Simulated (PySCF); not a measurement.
# C5H8FN: excited-state relaxation

Wanted: excited-state relaxation for C5H8FN (`C=C[C@H](F)CN=C`).

Programs: PySCF 2.14.0, with routines of our own; each step states its level. All values are computed. Atoms count from 0.

### Step 1. The starting structure

15 atoms, charge 0, multiplicity 1; geometry from: GFN2-xTB.

### Step 2. Geometry optimisation at HF/cc-pVDZ

What the job is given:

```
{"job": {"xc": "HF", "basis": "cc-pVDZ", "grid": 1, "kind": "geom"}, "charge": 0, "multiplicity": 1}
C     -2.525309     0.752451     0.712977
C     -1.791897     0.045963    -0.125539
C     -0.394403    -0.417072     0.155518
F     -0.061564    -0.189788     1.475784
C      0.622653     0.318661    -0.732674
N      1.896965    -0.324083    -0.621135
C      2.851147     0.269339    -0.072608
H     -3.523187     1.069371     0.464981
H     -2.153939     1.030360     1.684848
H     -2.158866    -0.240112    -1.101047
H     -0.295920    -1.499963     0.000690
H      0.294439     0.233018    -1.771546
H      0.642588     1.379676    -0.434926
H      3.793571    -0.249167     0.019321
H      2.799306     1.289748     0.323444
```

Command:

```sh
> OMP_NUM_THREADS=1 python excited_run.py task.json out
```

The driver reads the jobs from task.json and runs them one after another.

What it wrote:

```text
step   0  E = -347.85525074  max force = 0.010533
step   1  E = -347.85622624  max force = 0.003341
step   2  E = -347.85632383  max force = 0.001436
step   3  E = -347.85634044  max force = 0.001752
step   4  E = -347.85637199  max force = 0.000509
step   5  E = -347.85638918  max force = 0.000733
step   6  E = -347.85639916  max force = 0.000349
optimisation converged
```

Run time: 14 s. Hardware: 1 thread of AMD EPYC 9R45, shared host; peak memory 0.54 GiB.

Along the way:

```csv
step,energy from step 0 (eV),largest force component (eV/Å)
0,0.0000,0.5416
1,-0.0265,0.1718
2,-0.0292,0.0738
3,-0.0297,0.0901
4,-0.0305,0.0262
5,-0.0310,0.0377
6,-0.0313,0.0179
```

Close pairs (by a distance rule), those that changed most:

```csv
bond,before (Å),after (Å),change (Å)
C2–C4,1.538,1.520,-0.018
C4–N5,1.432,1.445,+0.013
C6–H13,1.080,1.087,+0.008
C2–H10,1.098,1.091,-0.007
C0–H7,1.076,1.083,+0.007
C4–H12,1.102,1.096,-0.006
C2–F3,1.380,1.375,-0.005
C1–H9,1.081,1.086,+0.005
```

The end geometry stands in the next job.

```csv
at the end point,value
point group (found at 0.08 Å tolerance),C1
"rotational constants (GHz, main isotopes)","7.056, 1.450, 1.314"
dipole moment (D),1.72
```

### Step 3. Excited-state relaxation: TDA HF/cc-pVDZ

What the job is given:

```
{"job": {"kind": "xopt", "state": "S1", "method": "TDA", "freq": false, "xc": "HF", "basis": "cc-pVDZ", "grid": 1}, "charge": 0, "multiplicity": 1}
C     -2.513828     0.846636     0.800496
C     -1.792607     0.115604    -0.029517
C     -0.395775    -0.360568     0.243102
F     -0.001371     0.034006     1.500074
C      0.611259     0.180046    -0.758743
N      1.885960    -0.479529    -0.593656
C      2.858699     0.208992    -0.220917
H     -3.520971     1.149942     0.544198
H     -2.125511     1.159021     1.760385
H     -2.202106    -0.189313    -0.987683
H     -0.360930    -1.450946     0.228520
H      0.244630    -0.034610    -1.764644
H      0.670672     1.268288    -0.638991
H      3.826042    -0.265103    -0.073802
H      2.800637     1.284382    -0.029394
```

Level: TDA HF/cc-pVDZ excited-state geometry optimisation, gas phase.

What it wrote:

```text
final grid: 56096 points
cycle   1  E = -347.7328472411  dE =  1.461e+00  |g| = 6.592e-01  |ddm| = 6.216e+00
cycle   2  E = -347.8312597082  dE = -9.841e-02  |g| = 3.501e-01  |ddm| = 1.432e+00
cycle   3  E = -347.8542936403  dE = -2.303e-02  |g| = 7.670e-02  |ddm| = 5.346e-01
cycle   4  E = -347.8562572087  dE = -1.964e-03  |g| = 1.788e-02  |ddm| = 1.792e-01
cycle   5  E = -347.8563757601  dE = -1.186e-04  |g| = 5.088e-03  |ddm| = 4.029e-02
cycle   6  E = -347.8563946002  dE = -1.884e-05  |g| = 2.515e-03  |ddm| = 1.452e-02
cycle   7  E = -347.8563985578  dE = -3.958e-06  |g| = 7.817e-04  |ddm| = 7.329e-03
cycle   8  E = -347.8563991067  dE = -5.489e-07  |g| = 3.197e-04  |ddm| = 2.548e-03
cycle   9  E = -347.8563991587  dE = -5.205e-08  |g| = 7.763e-05  |ddm| = 1.008e-03
cycle  10  E = -347.8563991617  dE = -3.029e-09  |g| = 3.618e-05  |ddm| = 2.080e-04
cycle  11  E = -347.8563991623  dE = -5.618e-10  |g| = 9.339e-06  |ddm| = 9.993e-05
converged SCF energy = -347.8563991623

vertical S1 at the ground-state geometry: 5.8657 eV
step    E(state)/Eh    max force   excitation/eV  root
  0    -347.63959531   0.117322     5.8461      1
  1    -347.66870589   0.041471     4.6652      1
  2    -347.67671965   0.012415     3.8909      1
  3    -347.67725023   0.008627     3.6038      1
  4    -347.67862263   0.004763     3.5865      1
  5    -347.67880787   0.004673     3.5383      1
  6    -347.67953666   0.005209     3.4764      1
  7    -347.68047656   0.010618     3.3106      1
  8    -347.68182221   0.017250     3.0091      1
  9    -347.68610718   0.034576     2.4005      1
 10    -347.68434472   0.052795     2.4418      1
 11    -347.70122365   0.019198     1.9168      1
 12    -347.69592225   0.037293     1.8356      1
 13    -347.70556254   0.012841     1.6617      1
 14    -347.70206326   0.022787     1.5425      1
 15    -347.70630767   0.010777     1.4833      1
 16    -347.70705529   0.002245     1.4856      1
 17    -347.70720932   0.004164     1.4678      1
 18    -347.70729759   0.001965     1.4424      1
 19    -347.70733665   0.001226     1.4542      1
 20    -347.70737668   0.000690     1.4807      1
 21    -347.70739678   0.001229     1.4874      1
 22    -347.70743661   0.001875     1.4877      1
 23    -347.70770034   0.004292     1.4946      1
 24    -347.70774412   0.003977     1.4040      1
 25    -347.70788293   0.002455     1.3942      1
 26    -347.70782917   0.006725     1.3969      1
 27    -347.70796456   0.002515     1.3962      1
 28    -347.70799727   0.001223     1.3870      1
 29    -347.70806480   0.001130     1.3740      1
 30    -347.70816258   0.000698     1.3715      1
 31    -347.70831273   0.001126     1.3770      1
 32    -347.70851969   0.001874     1.3757      1
 33    -347.70876804   0.001847     1.3710      1
 34    -347.70890892   0.000991     1.3573      1
 35    -347.70893004   0.000389     1.3634      1
 36    -347.70893502   0.000187     1.3652      1
optimisation converged
vertical emission 1.3652 eV, adiabatic 4.0127 eV, Stokes shift 4.5005 eV, reorganisation 1.8530 (excited) and 2.6475 eV (ground)
```

Run time: 98 s. Hardware: 1 thread of AMD EPYC 9R45, shared host; peak memory 0.79 GiB.

From this job:

```csv
quantity,value
"vertical absorption, S1",5.87 eV
"adiabatic energy, S1",4.01 eV
"vertical emission, S1",1.37 eV
"Stokes shift, S1",4.50 eV
"geometry moved (RMSD), S1",0.571 Å
```

Bonds of the start that changed most:

```csv
bond,start (Å),end (Å)
N5–C6,1.249,1.315
C4–N5,1.445,1.440
C4–H11,1.092,1.097
C6–H13,1.087,1.091
C6–H14,1.094,1.091
C2–C4,1.520,1.517
```

### Step 4. Excited-state relaxation: UKS HF/cc-pVDZ

The job, as its differences from that of step 3:

```diff
@@ -1,2 +1,2 @@
-{"job": {"kind": "xopt", "state": "S1", "method": "TDA", "freq": false, "xc": "HF", "basis": "cc-pVDZ", "grid": 1}, "charge": 0, "multiplicity": 1}
+{"job": {"kind": "xopt", "state": "T1", "method": "UKS", "freq": false, "xc": "HF", "basis": "cc-pVDZ", "grid": 1}, "charge": 0, "multiplicity": 1}
 C     -2.513828     0.846636     0.800496
```

With the program's defaults for keys left out, this is: UKS HF/cc-pVDZ excited-state geometry optimisation, gas phase.

What it wrote:

```text
final grid: 56096 points
cycle   1  E = -347.7328472411  dE =  1.461e+00  |g| = 6.592e-01  |ddm| = 6.216e+00
cycle   2  E = -347.8312597082  dE = -9.841e-02  |g| = 3.501e-01  |ddm| = 1.432e+00
cycle   3  E = -347.8542936403  dE = -2.303e-02  |g| = 7.670e-02  |ddm| = 5.346e-01
cycle   4  E = -347.8562572087  dE = -1.964e-03  |g| = 1.788e-02  |ddm| = 1.792e-01
cycle   5  E = -347.8563757601  dE = -1.186e-04  |g| = 5.088e-03  |ddm| = 4.029e-02
cycle   6  E = -347.8563946002  dE = -1.884e-05  |g| = 2.515e-03  |ddm| = 1.452e-02
cycle   7  E = -347.8563985578  dE = -3.958e-06  |g| = 7.817e-04  |ddm| = 7.329e-03
cycle   8  E = -347.8563991067  dE = -5.489e-07  |g| = 3.197e-04  |ddm| = 2.548e-03
cycle   9  E = -347.8563991587  dE = -5.205e-08  |g| = 7.763e-05  |ddm| = 1.008e-03
cycle  10  E = -347.8563991617  dE = -3.029e-09  |g| = 3.618e-05  |ddm| = 2.080e-04
cycle  11  E = -347.8563991623  dE = -5.618e-10  |g| = 9.339e-06  |ddm| = 9.993e-05
converged SCF energy = -347.8563991623

vertical T1 at the ground-state geometry: 3.6072 eV
step    E(state)/Eh    max force   <S^2>
  0    -347.71805735   0.163892    2.0217
  1    -347.76267217   0.009646    2.0208
  2    -347.76337845   0.005357    2.0213
  3    -347.76347664   0.005106    2.0214
  4    -347.76401440   0.004038    2.0208
  5    -347.76460805   0.027372    2.0174
  6    -347.76560416   0.009828    2.0187
  7    -347.76795497   0.008908    2.0185
  8    -347.77561166   0.021095    2.0151
  9    -347.77763577   0.023684    2.0130
 10    -347.78497113   0.007640    2.0134
 11    -347.78570873   0.003231    2.0136
 12    -347.78607607   0.002520    2.0137
 13    -347.78616924   0.002894    2.0138
 14    -347.78619431   0.001259    2.0139
 15    -347.78622030   0.000668    2.0139
 16    -347.78622671   0.000375    2.0140
optimisation converged
vertical emission -2.8956 eV, adiabatic 1.9095 eV, Stokes shift 6.5028 eV, reorganisation 1.6977 (excited) and 4.8051 eV (ground)
```

Run time: 46 s. Hardware: 1 thread of AMD EPYC 9R45, shared host; peak memory 0.65 GiB.

From this job:

```csv
quantity,value
"vertical gap at the ground-state geometry, T1",3.61 eV
"adiabatic energy, T1",1.91 eV
"vertical gap at the relaxed geometry, T1",-2.90 eV
"difference of the two gaps, T1",6.50 eV
"geometry moved (RMSD), T1",0.560 Å
```

Bonds of the start that changed most:

```csv
bond,start (Å),end (Å)
C0–C1,1.320,1.474
C2–F3,1.375,1.380
C2–H10,1.091,1.094
C0–H7,1.083,1.085
C2–C4,1.520,1.518
C1–C2,1.501,1.499
```

### Step 5. Summary of results

| quantity | value |
| --- | --- |
| point group | C1 |
| rotational constants (main isotopes) | 7.06, 1.45, 1.31 GHz |
| vertical absorption, S1 (step 3, TDA HF/cc-pVDZ) | 5.87 eV |
| adiabatic energy, S1 (step 3, TDA HF/cc-pVDZ) | 4.01 eV |
| vertical emission, S1 (step 3, TDA HF/cc-pVDZ) | 1.37 eV |
| Stokes shift, S1 (step 3, TDA HF/cc-pVDZ) | 4.50 eV |
| vertical gap at the ground-state geometry, T1 (step 4, UKS HF/cc-pVDZ) | 3.61 eV |
| adiabatic energy, T1 (step 4, UKS HF/cc-pVDZ) | 1.91 eV |
| vertical gap at the relaxed geometry, T1 (step 4, UKS HF/cc-pVDZ) | -2.90 eV |
| difference of the two gaps, T1 (step 4, UKS HF/cc-pVDZ) | 6.50 eV |

In words: The optimisation took 6 steps and gained 0.031 eV; among the close pairs (by a distance rule), C2–C4 changed most, from 1.538 to 1.520 Å. In steps 3, 4 the harmonic model is doubtful. Where no frequencies were run, the relaxed excited state may be a saddle. In step 3 (excited-state relaxation), among the bonds N5–C6 changes most, from 1.249 to 1.315 Å. The atoms move far more than that, so angles or torsions carry the main change. In step 4 the gap at the relaxed geometry is under 0.8 eV (below zero), where a single closed-shell reference fails, so that gap and differences built on it are unreliable. In step 4 (excited-state relaxation), among the bonds C0–C1 changes most, from 1.320 to 1.474 Å. The atoms move far more than that, so angles or torsions carry the main change. ΔSCF (UKS) and response values aren't on one footing and may follow different states, so their differences aren't method errors alone, and singlets and triplets from the two don't rank.
